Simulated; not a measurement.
**Sc3F: one candidate structure**

Aim: relax Sc3F from this start, anti-BiF3 (D0_3) type (Fm-3m, No. 225), and see where it ends.

Program: an electronic-structure code. Level of theory: DFT PBE, scalar-relativistic, plane waves, PAW. These are calculated values, not measurements.

1 further run of the same task is left out (set aside as unsound or not needed).

## (1) Starting point

Symmetry: Fm-3m, No. 225, cubic system. The conventional cell has a = 6.791 Å, b = 6.791 Å, c = 6.791 Å, α = 90.00°, β = 90.00°, γ = 90.00°. Sc (site symmetry m-3m) has 8 Sc at 2.94 Å as nearest neighbours. Sc (site symmetry -43m) has 4 Sc at 2.94 Å and 4 F at 2.94 Å as nearest neighbours. F (site symmetry m-3m) has 8 Sc at 2.94 Å as nearest neighbours.

Structure file:

```cif
data_structure
_symmetry_space_group_name_H-M 'P 1'
_symmetry_Int_Tables_number 1
_cell_length_a 4.8019
_cell_length_b 4.8019
_cell_length_c 4.8019
_cell_angle_alpha 60.000
_cell_angle_beta 60.000
_cell_angle_gamma 60.000
_cell_volume 78.29
loop_
_atom_site_label
_atom_site_type_symbol
_atom_site_fract_x
_atom_site_fract_y
_atom_site_fract_z
_atom_site_occupancy
Sc1 Sc 0.50000 0.50000 0.50000 1
Sc2 Sc 0.25000 0.25000 0.25000 1
Sc3 Sc 0.75000 0.75000 0.75000 1
F1 F 0.00000 0.00000 0.00000 1
```

## (2) Probe: one point at the start

The input, input.yaml:

```yaml
crystal:
  lattice:
    - [0.0, 3.3954753736, 3.3954753736]
    - [3.3954753736, 0.0, 3.3954753736]
    - [3.3954753736, 3.3954753736, 0.0]
  atoms:
    - { symbol: Sc, position: [0.5, 0.5, 0.5] }
    - { symbol: Sc, position: [0.25, 0.25, 0.25] }
    - { symbol: Sc, position: [0.75, 0.75, 0.75] }
    - { symbol: F, position: [0.0, 0.0, 0.0] }
basis:
  ecutwfc: 420
kpoints:
  mp_grid: { grid: [6, 6, 6] }
hamiltonian:
  xc: pbe
scf:
  occupations: { method: gaussian, width: 0.1 }
  lower_state_search: "off"
output:
  forces: true
  stress: true
  eigenvalues: true
```

Run with:

```bash
> dft run input.yaml --threads 1 --pin off --max-ram 2560MiB --backend cpu --events-out ev --progress --plain --runs-dir out
```

The program printed, shortened:

```text
[...]
SCF converged after 8 iterations
Free energy (F): -7212.868327 eV
[...]
E sigma→0 (E₀):  -7212.844994 eV
Entropy (-TS):   -0.046666 eV (-11.666 meV/atom)
Fermi energy:    9.611871 eV
[...]
--- Forces (eV/Å), atoms counted from 1 ---
  atom   1  Sc     0.00000000    -0.00000000    -0.00000000
  atom   2  Sc     0.00000000     0.00000000     0.00000000
  atom   3  Sc    -0.00000000    -0.00000000     0.00000000
  atom   4  F     -0.00000000     0.00000000     0.00000000
[...]
--- Stress (GPa, compression-positive) ---
        6.086497      -0.000000       0.000000
       -0.000000       6.086497      -0.000000
        0.000000      -0.000000       6.086497
  P = ⅓ Tr σ = 6.0865 GPa (60.865 kbar)
--- Band table (eV; the first three rows and the last of 16) ---
  k-point 0: bands = ["-39.9461", "-39.8885", "-39.4665", "-18.6243", "-18.6243", "-18.6243", "-18.6029", "-18.6029", "-18.6029", "-18.1121", "-18.1121", "-18.1121", "-13.4824", "4.6115", "4.6115", "4.6115", "5.4339", "8.6558", "8.6558", "10.0727", "10.0727", "10.0727", "10.3539", "10.3539"]
[...]
```

It took 3.4 s on 1 thread of Arm Neoverse V1, shared host; peak memory 0.34 GiB.

From the probe: pressure 6.1 GPa, largest force 0.00 eV/Å, gap on this mesh none (metal). With stress or forces this large, a rough relaxation on a coarse mesh goes ahead of the careful one.

## (3) Coarse relaxation

input.yaml, as its differences from that of step 2:

```diff
@@ -13,3 +13,3 @@
 kpoints:
-  mp_grid: { grid: [6, 6, 6] }
+  mp_grid: { grid: [4, 4, 4] }
 hamiltonian:
@@ -23 +23,6 @@
   eigenvalues: true
+relax:
+  adjacent_minimum: "off"
+  f_tol: 0.04
+  max_steps: 70
+  cell: { stress_tol: 0.4 }
```

Run with:

```bash
> dft run input.yaml --threads 1 --pin off --max-ram 2560MiB --backend cpu --events-out ev --progress --plain --runs-dir out
```

The program printed:

```text
Warning: RAYON_NUM_THREADS=1 ignored (pool sized by the plan → 1); use --threads N
Engine: dft, aarch64-unknown-linux-gnu
Pseudopotentials: kind: paw
Pseudopotential: Sc, paw, valence charge 11, recommended cutoff 420 eV (normal), Sc.paw
Pseudopotential: F, paw, valence charge 7, recommended cutoff 420 eV (normal), F.paw
Functional definition: PBE
  parameter kappa = 0.804
  parameter beta = 0.06672455060314922
  exchange = pbe_x(kappa = kappa, mu = beta*pi^2/3)
  correlation = pbe_c(beta = beta)
Crystal: 4 atoms, lattice volume = 78.295 Å³
Basis set: ecut = 420 eV, 1471 PW (Γ), exchange–correlation on 72×72×72 points (8 copies of the dense FFT grid, shifted against one another)
Bands: 24, of which v1, the nominal top of the filled ones, is band 20 counted from 1 (19 counted from 0)
Symmetry: 48 space group operations
Space group: Fm-3m (ITA 225), of the structure as read, at distance tolerance 4.3e-5 Å
k-points: 8 of 64
Non-local potential: Sc, projectors of the file, l = 0: 3, l = 1: 2, l = 2: 3, l = 3: 1
Non-local potential: F, projectors of the file, l = 0: 2, l = 1: 2, l = 2: 1
PAW form: soft (Blöchl's): semilocal exchange-correlation on the pseudo side does not see the compensation charge
PAW one-centre angular grid: Sc, 590 points (default); XC on 64 Gauss nodes
PAW one-centre angular grid: F, 110 points (default); XC on 64 Gauss nodes
Initial density: superposition of atomic densities (neutral atoms: chi_scale 0, normalization atom), corrected by the library's trained network
Initial wavefunctions: pseudopotential atomic-orbital guess
Functional: x = pbe(κ = 0.804, μ = 0.2195149727645171), c = pbe(β = 0.06672455060314922)
SCF iter   1: F=—  HF=-7212.870850 eV  |F-HF|=—  |Δ(HF+E_count)|=         —  Δρ=6.44e-3  dr2=3.76e-2  ethr=1.77e-3  ⟨swp⟩=4.0  Hψ=766  notcnv=0
preconditioner: auto → Kerker (q_TF=auto, 2.439 Å⁻¹)  [metal: Δε(μ)=0.071 eV  Ē_g=3.399 eV  σ=0.100 eV  W_gap=0.38  n_scr=14 (ndim 8)  ℏωp=15.7 eV  f_vac=0.000  D(μ)=12.70/eV (n_scr^D=180)]
SCF iter   2: F=—  HF=-7212.869055 eV  |F-HF|=—  |Δ(HF+E_count)|=   1.79e-3  Δρ=4.09e-3  dr2=1.14e-2  ethr=9.40e-5  ⟨swp⟩=1.9  Hψ=275  notcnv=0
SCF iter   3: F=—  HF=-7212.869176 eV  |F-HF|=—  |Δ(HF+E_count)|=   1.21e-4  Δρ=2.58e-3  dr2=7.83e-3  ethr=2.86e-5  ⟨swp⟩=2.0  Hψ=245  notcnv=0
SCF iter   4: F=—  HF=-7212.868043 eV  |F-HF|=—  |Δ(HF+E_count)|=   1.13e-3  Δρ=6.79e-4  dr2=2.82e-4  ethr=1.96e-5  ⟨swp⟩=2.0  Hψ=238  notcnv=0
SCF iter   5: F=—  HF=-7212.868083 eV  |F-HF|=—  |Δ(HF+E_count)|=   4.07e-5  Δρ=3.98e-4  dr2=2.08e-4  ethr=7.04e-7  ⟨swp⟩=2.0  Hψ=282  notcnv=0
SCF iter   6: F=—  HF=-7212.868059 eV  |F-HF|=—  |Δ(HF+E_count)|=   2.42e-5  Δρ=1.16e-4  dr2=7.76e-6  ethr=5.20e-7  ⟨swp⟩=2.0  Hψ=228  notcnv=0
SCF iter   7: F=—  HF=-7212.868070 eV  |F-HF|=—  |Δ(HF+E_count)|=   1.05e-5  Δρ=2.54e-5  dr2=3.01e-7  ethr=1.94e-8  ⟨swp⟩=2.0  Hψ=225  notcnv=0
SCF iter   8: F=-7212.868070 eV  HF=-7212.868070 eV  |F-HF|=4.91e-9  |Δ(HF+E_count)|=   3.00e-7  Δρ=3.72e-6  dr2=7.56e-9  ethr=2.50e-10  ⟨swp⟩=4.0  Hψ=595  notcnv=0
SCF 1 converged in 8 iterations: F = -7212.868070 eV  dr2 = 7.56e-9
relax step   1: F+E_penalty+E_count = -7212.86806987 eV  Δ(F+E_penalty+E_count) = +0.000e0 eV  max|allowed force component| = 2.024e-18 eV/Å  Δτ_max = 0.0000 Å  P = +5.938 GPa  Ω = 78.295 Å³  (8 SCF iters, dr2 threshold 1.00e-7 eV, accepted)
Crystal: 4 atoms, lattice volume = 90.312 Å³
Basis set: ecut = 420 eV, 1807 PW (Γ), exchange–correlation on 72×72×72 points (8 copies of the dense FFT grid, shifted against one another)
Initial density: handed on by an earlier stage of this run
Initial wavefunctions: those handed on with the density
SCF iter   1: F=—  HF=-7213.540735 eV  |F-HF|=—  |Δ(HF+E_count)|=         —  Δρ=4.02e-2  dr2=2.26e0  ethr=3.10e-3  ⟨swp⟩=6.2  Hψ=807  notcnv=0
preconditioner: auto → Kerker (q_TF=auto, 2.382 Å⁻¹)  [metal: Δε(μ)=0.104 eV  Ē_g=3.770 eV  σ=0.100 eV  W_gap=0.44  n_scr=14 (ndim 8)  ℏωp=14.6 eV  f_vac=0.000  D(μ)=8.73/eV (n_scr^D=112)]
SCF iter   2: F=—  HF=-7213.094783 eV  |F-HF|=—  |Δ(HF+E_count)|=   4.46e-1  Δρ=1.96e-2  dr2=2.17e-1  ethr=3.10e-3  ⟨swp⟩=2.0  Hψ=351  notcnv=0
SCF iter   3: F=—  HF=-7213.045567 eV  |F-HF|=—  |Δ(HF+E_count)|=   4.92e-2  Δρ=7.52e-3  dr2=1.40e-1  ethr=5.43e-4  ⟨swp⟩=2.0  Hψ=350  notcnv=0
SCF iter   4: F=—  HF=-7213.001842 eV  |F-HF|=—  |Δ(HF+E_count)|=   4.37e-2  Δρ=5.12e-3  dr2=1.61e-2  ethr=3.51e-4  ⟨swp⟩=2.0  Hψ=272  notcnv=0
SCF iter   5: F=—  HF=-7212.999111 eV  |F-HF|=—  |Δ(HF+E_count)|=   2.73e-3  Δρ=1.90e-3  dr2=4.74e-3  ethr=4.03e-5  ⟨swp⟩=2.0  Hψ=313  notcnv=0
SCF iter   6: F=—  HF=-7212.998785 eV  |F-HF|=—  |Δ(HF+E_count)|=   3.26e-4  Δρ=7.70e-4  dr2=6.87e-4  ethr=1.19e-5  ⟨swp⟩=2.0  Hψ=219  notcnv=0
SCF iter   7: F=—  HF=-7212.998823 eV  |F-HF|=—  |Δ(HF+E_count)|=   3.80e-5  Δρ=1.51e-4  dr2=1.97e-5  ethr=1.72e-6  ⟨swp⟩=2.0  Hψ=244  notcnv=0
SCF iter   8: F=—  HF=-7212.998839 eV  |F-HF|=—  |Δ(HF+E_count)|=   1.56e-5  Δρ=2.72e-5  dr2=4.42e-7  ethr=4.93e-8  ⟨swp⟩=2.0  Hψ=258  notcnv=0
SCF iter   9: F=-7212.998839 eV  HF=-7212.998839 eV  |F-HF|=3.13e-8  |Δ(HF+E_count)|=   5.14e-7  Δρ=5.88e-6  dr2=5.32e-8  ethr=1.00e-9  ⟨swp⟩=5.0  Hψ=706  notcnv=0
SCF 2 converged in 9 iterations: F = -7212.998839 eV  dr2 = 5.32e-8
relax step   2: F+E_penalty+E_count = -7212.99883942 eV  Δ(F+E_penalty+E_count) = -1.308e-1 eV  max|allowed force component| = 1.995e-17 eV/Å  Δτ_max = 0.0000 Å  P = -1.485 GPa  Ω = 90.312 Å³  energy of the carried Pulay correction = -1.304e-2 eV  (9 SCF iters, dr2 threshold 4.00e-7 eV, accepted)
Crystal: 4 atoms, lattice volume = 87.623 Å³
Basis set: ecut = 420 eV, 1687 PW (Γ), exchange–correlation on 72×72×72 points (8 copies of the dense FFT grid, shifted against one another)
iter 1 solved again at ethr=3.55e-4 eV; its pass at ethr=3.10e-3 eV (dr2=1.42e-1 eV) is discarded
SCF iter   1: F=—  HF=-7213.039567 eV  |F-HF|=—  |Δ(HF+E_count)|=         —  Δρ=1.07e-2  dr2=1.45e-1  ethr=3.55e-4  ⟨swp⟩=1.0  Hψ=1038  notcnv=0
preconditioner: auto → Kerker (q_TF=auto, 2.394 Å⁻¹)  [metal: Δε(μ)=0.050 eV  Ē_g=2.842 eV  σ=0.100 eV  W_gap=0.27  n_scr=14 (ndim 8)  ℏωp=14.8 eV  f_vac=0.000  D(μ)=14.24/eV (n_scr^D=258)]
SCF iter   2: F=—  HF=-7213.020768 eV  |F-HF|=—  |Δ(HF+E_count)|=   1.88e-2  Δρ=2.92e-3  dr2=2.13e-2  ethr=3.55e-4  ⟨swp⟩=2.0  Hψ=243  notcnv=0
SCF iter   3: F=—  HF=-7213.016560 eV  |F-HF|=—  |Δ(HF+E_count)|=   4.21e-3  Δρ=1.30e-3  dr2=4.43e-3  ethr=5.32e-5  ⟨swp⟩=2.0  Hψ=222  notcnv=0
SCF iter   4: F=—  HF=-7213.015313 eV  |F-HF|=—  |Δ(HF+E_count)|=   1.25e-3  Δρ=4.78e-4  dr2=2.14e-4  ethr=1.11e-5  ⟨swp⟩=2.0  Hψ=249  notcnv=0
SCF iter   5: F=—  HF=-7213.015312 eV  |F-HF|=—  |Δ(HF+E_count)|=   1.02e-6  Δρ=1.76e-4  dr2=2.69e-5  ethr=5.34e-7  ⟨swp⟩=2.0  Hψ=274  notcnv=0
SCF iter   6: F=—  HF=-7213.015317 eV  |F-HF|=—  |Δ(HF+E_count)|=   4.69e-6  Δρ=3.24e-5  dr2=8.81e-7  ethr=6.73e-8  ⟨swp⟩=2.1  Hψ=237  notcnv=0
SCF iter   7: F=-7213.015317 eV  HF=-7213.015317 eV  |F-HF|=2.06e-8  |Δ(HF+E_count)|=   4.55e-7  Δρ=7.36e-6  dr2=2.61e-8  ethr=1.00e-9  ⟨swp⟩=5.4  Hψ=764  notcnv=0
SCF 3 converged in 7 iterations: F = -7213.015317 eV  dr2 = 2.61e-8
relax step   3: F+E_penalty+E_count = -7213.01531709 eV  Δ(F+E_penalty+E_count) = -1.648e-2 eV  max|allowed force component| = 1.503e-17 eV/Å  Δτ_max = 0.0000 Å  P = -0.126 GPa  Ω = 87.623 Å³  energy of the carried Pulay correction = -1.029e-2 eV  (7 SCF iters, dr2 threshold 4.00e-7 eV, accepted)
Initial wavefunctions: pseudopotential atomic-orbital guess (no wavefunctions were taken with the density)
iter 1 solved again at ethr=3.82e-7 eV; its pass at ethr=3.10e-3 eV (dr2=1.53e-4 eV) is discarded
SCF iter   1: F=—  HF=-7213.034737 eV  |F-HF|=—  |Δ(HF+E_count)|=         —  Δρ=9.46e-4  dr2=1.38e-4  ethr=3.82e-7  ⟨swp⟩=2.9  Hψ=1224  notcnv=0
preconditioner: auto → Kerker (q_TF=auto, 2.394 Å⁻¹)  [metal: Δε(μ)=0.046 eV  Ē_g=2.990 eV  σ=0.100 eV  W_gap=0.25  n_scr=14 (ndim 8)  ℏωp=14.8 eV  f_vac=0.000  D(μ)=14.44/eV (n_scr^D=258)]
SCF iter   2: F=—  HF=-7213.034842 eV  |F-HF|=—  |Δ(HF+E_count)|=   1.06e-4  Δρ=4.38e-4  dr2=9.02e-5  ethr=3.44e-7  ⟨swp⟩=2.0  Hψ=249  notcnv=0
SCF iter   3: F=—  HF=-7213.034865 eV  |F-HF|=—  |Δ(HF+E_count)|=   2.28e-5  Δρ=2.55e-4  dr2=7.47e-6  ethr=2.26e-7  ⟨swp⟩=2.0  Hψ=231  notcnv=0
SCF iter   4: F=—  HF=-7213.034873 eV  |F-HF|=—  |Δ(HF+E_count)|=   7.90e-6  Δρ=9.01e-5  dr2=9.58e-7  ethr=1.87e-8  ⟨swp⟩=2.0  Hψ=234  notcnv=0
SCF iter   5: F=—  HF=-7213.034878 eV  |F-HF|=—  |Δ(HF+E_count)|=   5.02e-6  Δρ=1.67e-5  dr2=5.26e-8  ethr=2.40e-9  ⟨swp⟩=2.0  Hψ=231  notcnv=0
SCF iter   6: F=—  HF=-7213.034878 eV  |F-HF|=—  |Δ(HF+E_count)|=   5.59e-8  Δρ=2.54e-6  dr2=5.82e-9  ethr=1.31e-10  ⟨swp⟩=2.0  Hψ=258  notcnv=0
SCF iter   7: F=-7213.034878 eV  HF=-7213.034878 eV  |F-HF|=1.72e-10  |Δ(HF+E_count)|=  3.27e-10  Δρ=5.34e-7  dr2=3.79e-10  ethr=6.40e-12  ⟨swp⟩=3.9  Hψ=561  notcnv=0
SCF 4 converged in 7 iterations: F = -7213.034878 eV  dr2 = 3.79e-10
relax step   4: F+E_penalty+E_count = -7213.03487806 eV  Δ(F+E_penalty+E_count) = -1.956e-2 eV  max|allowed force component| = 1.561e-17 eV/Å  Δτ_max = 0.0000 Å  P = +0.226 GPa  Ω = 87.623 Å³  stress off target by 2.26e-1 GPa  SCF on the basis re-selected at this cell (its energy is not comparable with the rows above)  (7 SCF iters)
basis re-selected at this cell: Δ(F+E_penalty+E_count) = -1.956e-2 eV, ΔP = +0.351 GPa vs the last step (what re-selecting the basis moved, of the pressure what is left beyond the Pulay correction that the steps carried, after the strain that the cell walked since its last selection, with what the two solves' SCF thresholds leave and, on support functions, any second-order correction that the steps lacked; it is no measure of the basis error at this ecutwfc). This SCF's stress stands 2.26e-1 GPa from its target on what of the cell is left free (relax.cell.stress_tol is 4.00e-1 GPa) and its largest allowed force component is 1.56e-17 eV/Å (relax.f_tol is 4.00e-2 eV/Å): within both
SCF converged after 7 iterations
Free energy (F): -7213.034878 eV
Harris-Foulkes:  -7213.034878 eV  (|F-HF|=1.72e-10)
Internal energy: -7212.962670 eV  (E = F + TS)
E sigma→0 (E₀):  -7212.998774 eV
Entropy (-TS):   -0.072208 eV (-18.052 meV/atom)
Fermi energy:    8.333114 eV
--- Per-component energies (eV) ---
  E_band       = -555.040521
  E_kinetic    = 984.978715
  E_local      = -3133.923318  (includes V_loc(G=0)·N_el)
  E_nonlocal   = 328.112612
  E_hartree    = 1083.764418
  E_xc         = -390.188051
  E_vxc        = -486.243764  (∫ρ·V_xc dr)
  E_paw        = -3067.518212  (= ΣΔE_a)
  E_vpaw       = -415.495562  (= ΣTr[D̂ρ^β])
  E_aug_tail   = 0.002041  (compensation charges beyond the density's cutoff)
  E_ewald      = -3018.190874
  E_smearing   = -0.072208  (= −TS)
  E_closure    = -0.000000  (closes the sum)
  Σ components = -7213.034878   (vs F -7213.034878, Δ=0.00e0)
--- Forces (eV/Å), atoms counted from 1 ---
  atom   1  Sc     0.00000000    -0.00000000     0.00000000
  atom   2  Sc    -0.00000000    -0.00000000    -0.00000000
  atom   3  Sc     0.00000000     0.00000000     0.00000000
  atom   4  F     -0.00000000     0.00000000    -0.00000000
  max |Σ_I F_I| component: 4.05e-18 eV/Å
--- Stress (GPa, compression-positive) ---
        0.225546       0.000000       0.000000
        0.000000       0.225546       0.000000
       -0.000000      -0.000000       0.225546
  P = ⅓ Tr σ = 0.2255 GPa (2.255 kbar)
--- Band table (eV; the first three rows and the last of 8) ---
  k-point 0: bands = ["-41.5236", "-41.4934", "-41.0368", "-20.1747", "-20.1747", "-20.1747", "-20.1435", "-20.1435", "-20.1435", "-19.6872", "-19.6872", "-19.6872", "-14.3123", "3.8159", "3.8159", "3.8159", "4.1658", "7.5456", "7.5456", "8.6874", "8.6874", "8.6874", "8.9139", "8.9139"]
  k-point 1: bands = ["-41.5174", "-41.4967", "-41.0398", "-20.1996", "-20.1879", "-20.1879", "-20.1382", "-20.1382", "-20.1138", "-19.6963", "-19.6794", "-19.6794", "-14.3078", "3.4187", "3.8021", "3.8021", "5.2595", "7.8956", "7.8956", "8.3711", "8.5661", "8.5916", "8.5916", "9.0123"]
  k-point 2: bands = ["-41.5065", "-41.5045", "-41.0430", "-20.1981", "-20.1981", "-20.1784", "-20.1377", "-20.1358", "-20.1358", "-19.6977", "-19.6718", "-19.6718", "-14.3035", "3.3274", "3.7909", "3.7909", "6.8213", "7.1313", "8.2800", "8.2800", "8.4488", "8.7298", "8.7298", "9.0460"]
  k-point 7: bands = ["-41.5045", "-41.5045", "-41.0451", "-20.2677", "-20.1899", "-20.1817", "-20.1817", "-20.0836", "-20.0824", "-19.6907", "-19.6907", "-19.6583", "-14.3017", "3.6116", "3.6116", "3.7691", "6.9169", "7.4568", "7.4568", "8.1447", "8.8077", "8.8163", "8.8163", "9.5562"]
--- Relaxed structure (3 steps of the walk, 3 accepted, 1 SCFs on fresh bases) ---
  F+E_penalty+E_count = -7213.03487806 eV   max|allowed force component| = 1.561e-17 eV/Å   (the final SCF, on the basis selected at the relaxed cell)
  cell:  # Å, volume = 87.6225 Å³
    - [2.8661467685037696e-34, 3.525293446455617, 3.525293446455617]
    - [3.525293446455617, -7.101674770848228e-34, 3.525293446455617]
    - [3.525293446455617, 3.525293446455617, 6.46475326673628e-34]
  atoms:
    - { symbol: Sc, position: [0.5, 0.5, 0.5] }
    - { symbol: Sc, position: [0.25, 0.25, 0.25] }
    - { symbol: Sc, position: [0.75, 0.75, 0.75] }
    - { symbol: F, position: [-2.625537863107601e-35, 3.1055940124802984e-35, 2.573839508559772e-35] }
```

Run time: 6.6 s. Hardware: 1 thread of Arm Neoverse V1, shared host; peak memory 0.33 GiB.

Relaxation path:

```csv
step,energy from step 1 (eV/cell),largest force component (eV/Å),pressure (GPa),volume (Å³)
1,0.0000,0.0000,5.94,78.29
2,-0.1308,0.0000,-1.49,90.31
3,-0.1472,0.0000,-0.13,87.62
4,-0.1668,0.0000,0.23,87.62
```

Step 1 is the start. Step 4 repeats the geometry before it on a plane-wave basis chosen anew for that cell, so its energy need not be comparable with the rows above.

Lengths and angles in the start's conventional setting:

|  | before | after | change |
| --- | --- | --- | --- |
| a (Å) | 6.791 | 7.051 | +3.8 % |
| b (Å) | 6.791 | 7.051 | +3.8 % |
| c (Å) | 6.791 | 7.051 | +3.8 % |
| volume (Å³/atom) | 19.57 | 21.91 | +11.9 % |
| shortest distance (Å) | 2.941 | 3.053 | +3.8 % |
| space group (0.01 Å) | Fm-3m | Fm-3m | same |

Forces and stress were held to the start's 48 operations: a distortion of lower symmetry was not tested.

[end of part 1 of 2]
